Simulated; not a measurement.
**Mg3CdS4: further runs on a relaxed guess**

Aim: for this structure of Mg3CdS4, locate the band edges and the effective masses and repeat the electronic structure at other levels of theory.

Method: DFT PBE, scalar-relativistic, plane waves, PAW, unless a step names another level.

### 1 The structure to begin with

Symmetry: P4/mmm, No. 123, tetragonal system. Conventional cell: a = 3.752 Å, b = 3.752 Å, c = 10.632 Å, α = 90.00°, β = 90.00°, γ = 90.00°. Mg (site symmetry 4mm) is surrounded by 6 S at 2.61 to 2.70 Å. Mg (site symmetry 4/mmm) has 6 S at 2.59 to 2.65 Å as nearest neighbours. Cd (site symmetry 4/mmm) has 6 S at 2.65 to 2.73 Å as nearest neighbours. S (site symmetry 4/mmm) has 4 Cd at 2.65 Å and 2 Mg at 2.70 Å as nearest neighbours. S (site symmetry 4mm) is surrounded by 5 Mg at 2.59 to 2.65 Å and 1 Cd at 2.73 Å. S (site symmetry 4/mmm) is surrounded by 6 Mg at 2.61 to 2.65 Å.

Structure file:

```cif
data_structure
_symmetry_space_group_name_H-M 'P4/mmm'
_symmetry_Int_Tables_number 123
_cell_length_a 3.7523
_cell_length_b 3.7523
_cell_length_c 10.6324
_cell_angle_alpha 90.000
_cell_angle_beta 90.000
_cell_angle_gamma 90.000
_cell_volume 149.70
loop_
_atom_site_label
_atom_site_type_symbol
_atom_site_symmetry_multiplicity
_atom_site_Wyckoff_symbol
_atom_site_fract_x
_atom_site_fract_y
_atom_site_fract_z
_atom_site_occupancy
Mg1 Mg 2 g 0.00000 0.00000 0.74561 1
Mg2 Mg 1 d 0.50000 0.50000 0.50000 1
Cd1 Cd 1 c 0.50000 0.50000 0.00000 1
S1 S 1 a 0.00000 0.00000 0.00000 1
S2 S 2 h 0.50000 0.50000 0.25684 1
S3 S 1 b 0.00000 0.00000 0.50000 1
```

It is the end of an earlier relaxation with the same method, from a generated guess; it needn't be the stable form of this composition. At a tolerance of 0.02 Å it has space group P4/mmm (No. 123); it has 18.71 Å³/atom, an uncorrected energy of -1.20 eV/atom over the elements and, on its mesh, gap 1.05 eV.

### 2 Band edges anywhere in the zone

The input, input.yaml:

```yaml
crystal:
  lattice:
    - [3.75228, 0.0, 0.0]
    - [0.0, 3.75228, 0.0]
    - [0.0, 0.0, 10.6323821]
  atoms:
    - { symbol: Mg, position: [0.0, 0.0, 0.745608] }
    - { symbol: Mg, position: [0.0, 0.0, 0.254392] }
    - { symbol: Mg, position: [0.5, 0.5, 0.5] }
    - { symbol: Cd, position: [0.5, 0.5, 0.0] }
    - { symbol: S, position: [0.0, 0.0, 0.0] }
    - { symbol: S, position: [0.5, 0.5, 0.256839] }
    - { symbol: S, position: [0.0, 0.0, 0.5] }
    - { symbol: S, position: [0.5, 0.5, 0.743161] }
basis:
  ecutwfc: 420
kpoints:
  mp_grid: { grid: [8, 8, 4] }
  band_path: { path: [VBM, CBM], npoints: 2 }
hamiltonian:
  xc: pbe
scf:
  occupations: { method: gaussian, width: 0.02 }
output:
  forces: false
  stress: false
  eigenvalues: true
checkpoint:
  read: start.run
  write: ck
  compress: false
  write_wavefunctions: false
  write_every: 100000
```

On the command line:

```sh
> dft run input.yaml --threads 4 --pin off --max-ram 8192MiB --backend cpu --events-out ev --progress --plain --runs-dir out
```

Standard output, shortened:

```text
[...]
SCF converged after 2 iterations
Free energy (F): -17643.662391 eV
[...]
E sigma→0 (E₀):  -17643.662391 eV
Fermi energy:    7.952818 eV
[...]
--- Band table (eV; the first three rows and the last of 45) ---
[...]
```

Run time: 9.8 s. Hardware: 4 threads of Arm Neoverse V2, shared host; peak memory 0.56 GiB.

start.run is the saved state of the run that this one goes on from.

### 3 Eigenvalues a small step from each edge

input.yaml, as its differences from that of step 2:

```diff
@@ -18,3 +18,2 @@
   mp_grid: { grid: [8, 8, 4] }
-  band_path: { path: [VBM, CBM], npoints: 2 }
 hamiltonian:
@@ -27,2 +26,35 @@
   eigenvalues: true
+  eigenstates:
+    kpoints:
+      - [0.0, 0.5, 0.0]
+      - [0.011943878, 0.5, 0.0]
+      - [-0.011943878, 0.5, 0.0]
+      - [0.0, 0.511943878, 0.0]
+      - [0.0, 0.488056122, 0.0]
+      - [0.0, 0.5, 0.033843923]
+      - [0.0, 0.5, -0.033843923]
+      - [0.008445597, 0.508445597, 0.0]
+      - [-0.008445597, 0.491554403, 0.0]
+      - [0.008445597, 0.5, 0.023931268]
+      - [-0.008445597, 0.5, -0.023931268]
+      - [0.0, 0.508445597, 0.023931268]
+      - [0.0, 0.491554403, -0.023931268]
+      - [0.006895801, 0.506895801, 0.019539798]
+      - [-0.006895801, 0.493104199, -0.019539798]
+      - [0.5, 0.5, 0.0]
+      - [0.511943878, 0.5, 0.0]
+      - [0.488056122, 0.5, 0.0]
+      - [0.5, 0.511943878, 0.0]
+      - [0.5, 0.488056122, 0.0]
+      - [0.5, 0.5, 0.033843923]
+      - [0.5, 0.5, -0.033843923]
+      - [0.508445597, 0.508445597, 0.0]
+      - [0.491554403, 0.491554403, 0.0]
+      - [0.508445597, 0.5, 0.023931268]
+      - [0.491554403, 0.5, -0.023931268]
+      - [0.5, 0.508445597, 0.023931268]
+      - [0.5, 0.491554403, -0.023931268]
+      - [0.506895801, 0.506895801, 0.019539798]
+      - [0.493104199, 0.493104199, -0.019539798]
+    e_range: [-2.545686, 2.545686]
 checkpoint:
```

On the command line:

```sh
> dft run input.yaml --threads 4 --pin off --max-ram 8192MiB --backend cpu --events-out ev --progress --plain --runs-dir out
```

Standard output:

```text
Warning: checkpoint.read: basis.xc_grid differs: saved 2, current 1 (points along each axis for each point of the dense box; where the key is left out runs that use forces, runs that use the stress, dielectric runs by a finite field, finite-displacement phonons, runs of phonons.displacement_patterns under a GGA or a meta-GGA, phonons by method: dfpt, dielectric runs by the response, runs on support functions, runs on PAW files under a meta-GGA or a hybrid on one, runs at kind: all_electron or under a hybrid on a GGA, runs under a text's formulas of a gradient, and runs on PAW files that evaluate rPW86 or Becke's exchange or LYP's correlation can take a finer level, which can go by the root key accuracy; a number is taken as typed: the saved number, typed, holds this deck to the state's level, where the deck is accepted there); the SCF iterates at this deck's level from the saved density; a trajectory continued from that state goes on on another energy surface; basis.xc_grid: 2, typed and accepted, keeps it on the saved one
Warning: RAYON_NUM_THREADS=4 ignored (pool sized by the plan → 4); use --threads N
Engine: dft, aarch64-unknown-linux-gnu
Pseudopotentials: kind: paw
Pseudopotential: Mg, paw, valence charge 10, recommended cutoff 420 eV (normal), Mg.paw
Pseudopotential: Cd, paw, valence charge 20, recommended cutoff 420 eV (normal), Cd.paw
Pseudopotential: S, paw, valence charge 6, recommended cutoff 420 eV (normal), S.paw
Functional definition: PBE
  parameter kappa = 0.804
  parameter beta = 0.06672455060314922
  exchange = pbe_x(kappa = kappa, mu = beta*pi^2/3)
  correlation = pbe_c(beta = beta)
Crystal: 8 atoms, lattice volume = 149.700 Å³
Basis set: ecut = 420 eV, 2923 PW (Γ)
Bands: 45, of which v1, the nominal top of the filled ones, is band 37 counted from 1 (36 counted from 0)
Symmetry: 16 space group operations
Space group: P4/mmm (ITA 123), of the structure as read, at distance tolerance 5.3e-5 Å
k-points: 45 of 256
Non-local potential: Mg, projectors of the file, l = 0: 3, l = 1: 2, l = 2: 1
Non-local potential: Cd, projectors of the file, l = 0: 3, l = 1: 2, l = 2: 2, l = 3: 1
Non-local potential: S, projectors of the file, l = 0: 2, l = 1: 2, l = 2: 2
PAW form: soft (Blöchl's): semilocal exchange-correlation on the pseudo side does not see the compensation charge
PAW one-centre angular grid: Mg, 110 points (default); XC on 64 Gauss nodes
PAW one-centre angular grid: Cd, 590 points (default); XC on 64 Gauss nodes
PAW one-centre angular grid: S, 110 points (default); XC on 64 Gauss nodes
Initial density: read from a saved state, or passed on in memory by an earlier SCF of this step, an earlier step, the calling program or the single point that the run made first
Initial wavefunctions: pseudopotential atomic-orbital guess
Functional: x = pbe(κ = 0.804, μ = 0.2195149727645171), c = pbe(β = 0.06672455060314922)
iter 1 solved again at ethr=6.18e-8 eV; its pass at ethr=3.10e-3 eV (dr2=4.57e-5 eV) is discarded
SCF iter   1: F=—  HF=-17643.662391 eV  |F-HF|=—  |Δ(HF+E_count)|=         —  Δρ=7.38e-6  dr2=5.09e-8  ethr=6.18e-8  ⟨swp⟩=3.6  Hψ=13358  notcnv=0
preconditioner: auto → Resta (q_TF=auto, 2.426 Å⁻¹)  ε∞=4.5  [insulator: Δε(μ)=1.046 eV  Ē_g=10.543 eV  σ=0.020 eV  W_gap=1.00  n_scr=32 (ndim 8)  ℏωp=19.7 eV  f_vac=0.000  D(μ)=0.00/eV (n_scr^D=0)  ε∞_Penn≈4.5]
SCF iter   2: F=-17643.662391 eV  HF=-17643.662391 eV  |F-HF|=1.68e-8  |Δ(HF+E_count)|=   1.29e-8  Δρ=4.16e-6  dr2=1.51e-8  ethr=6.88e-11  ⟨swp⟩=5.5  Hψ=5782  notcnv=0
SCF 1 converged in 2 iterations: F = -17643.662391 eV  dr2 = 1.51e-8
NSCF: frozen V_eff on 30 k-points
SCF converged after 2 iterations
Free energy (F): -17643.662391 eV
Harris-Foulkes:  -17643.662391 eV  (|F-HF|=1.68e-8)
Internal energy: -17643.662391 eV  (E = F + TS)
E sigma→0 (E₀):  -17643.662391 eV
Fermi energy:    7.952818 eV
--- Per-component energies (eV) ---
  E_band       = -1469.884594
  E_kinetic    = 1165.491420
  E_local      = -9223.482924  (includes V_loc(G=0)·N_el)
  E_nonlocal   = 433.274519
  E_hartree    = 3746.132827
  E_xc         = -656.044583
  E_vxc        = -688.851735  (∫ρ·V_xc dr)
  E_paw        = -7364.254156  (= ΣΔE_a)
  E_vpaw       = -648.584048  (= ΣTr[D̂ρ^β])
  E_aug_tail   = 0.000011  (compensation charges beyond the density's cutoff)
  E_ewald      = -5744.779504
  E_smearing   = -0.000000  (= −TS)
  E_closure    = -0.000000  (closes the sum)
  Σ components = -17643.662391   (vs F -17643.662391, Δ=0.00e0)
--- Band table (eV; the first three rows and the last of 45) ---
  k-point 0: bands = ["-94.2512", "-67.9280", "-67.9280", "-67.7276", "-55.3308", "-55.3284", "-55.3284", "-34.6827", "-34.6827", "-34.6803", "-34.6803", "-34.6803", "-34.6803", "-34.4830", "-34.4830", "-34.4772", "-5.5598", "-5.0037", "-4.7765", "-4.0775", "-0.4638", "-0.2901", "-0.1809", "-0.1809", "-0.1081", "2.9738", "4.4605", "4.6689", "5.2846", "5.2846", "5.8895", "5.8895", "6.0921", "6.0921", "6.8600", "6.8962", "6.8962", "8.7602", "9.9949", "11.5603", "11.6526", "11.7118", "12.6464", "13.5854", "14.5952"]
  k-point 1: bands = ["-94.2512", "-67.9280", "-67.9280", "-67.7276", "-55.3308", "-55.3284", "-55.3284", "-34.6827", "-34.6827", "-34.6803", "-34.6803", "-34.6803", "-34.6803", "-34.4830", "-34.4830", "-34.4772", "-5.5227", "-5.1413", "-4.6526", "-4.0973", "-0.4638", "-0.2901", "-0.1809", "-0.1809", "-0.1268", "3.0989", "3.9957", "5.2094", "5.3269", "5.3269", "5.7132", "5.7132", "6.2774", "6.2774", "6.5401", "6.8436", "6.8436", "8.9307", "10.2681", "10.8684", "11.7375", "11.9195", "12.5246", "13.8116", "14.4046"]
  k-point 2: bands = ["-94.2512", "-67.9280", "-67.9280", "-67.7276", "-55.3308", "-55.3284", "-55.3284", "-34.6827", "-34.6827", "-34.6803", "-34.6803", "-34.6803", "-34.6803", "-34.4830", "-34.4830", "-34.4772", "-5.4635", "-5.2597", "-4.5655", "-4.1213", "-0.4638", "-0.2901", "-0.1809", "-0.1809", "-0.1452", "3.3234", "3.6407", "5.4021", "5.4021", "5.5677", "5.5677", "5.8646", "5.9179", "6.4223", "6.4223", "6.7678", "6.7678", "9.1357", "10.2374", "11.0544", "11.4440", "11.7677", "12.4211", "14.0722", "15.0789"]
  k-point 44: bands = ["-94.2511", "-67.9278", "-67.9278", "-67.7274", "-55.3307", "-55.3297", "-55.3297", "-34.6825", "-34.6825", "-34.6825", "-34.6825", "-34.6824", "-34.6823", "-34.4852", "-34.4852", "-34.4768", "-4.6393", "-4.0233", "-3.9436", "-3.8506", "-0.3071", "-0.3071", "-0.1995", "-0.0065", "0.6579", "3.1346", "3.1346", "3.3014", "3.3014", "4.6124", "4.6124", "4.8128", "4.9164", "4.9699", "5.0055", "5.0512", "5.0512", "9.1021", "10.5368", "10.5603", "10.7715", "12.5075", "12.5075", "13.1565", "13.1565"]
```

Wall time 4 s (4 threads of Arm Neoverse V2, shared host); peak memory 0.56 GiB.

The search puts the valence top at k = (0.000, 0.500, 0.000) and the conduction bottom at (0.500, 0.500, 0.000), 1.05 eV apart.

Effective masses from the curvature, by central differences over 0.02 1/Å, in electron masses along Cartesian directions (n/a: flat, of the wrong sign, or not an extremum):

```tsv
carrier	band	x	y	z	[110]	[101]	[011]	[111]
hole	37	0.19	0.62	n/a	0.29	0.37	1.24	0.43
electron	38	0.34	0.34	0.27	0.34	0.30	0.30	0.31
```

[end of part 1 of 3]
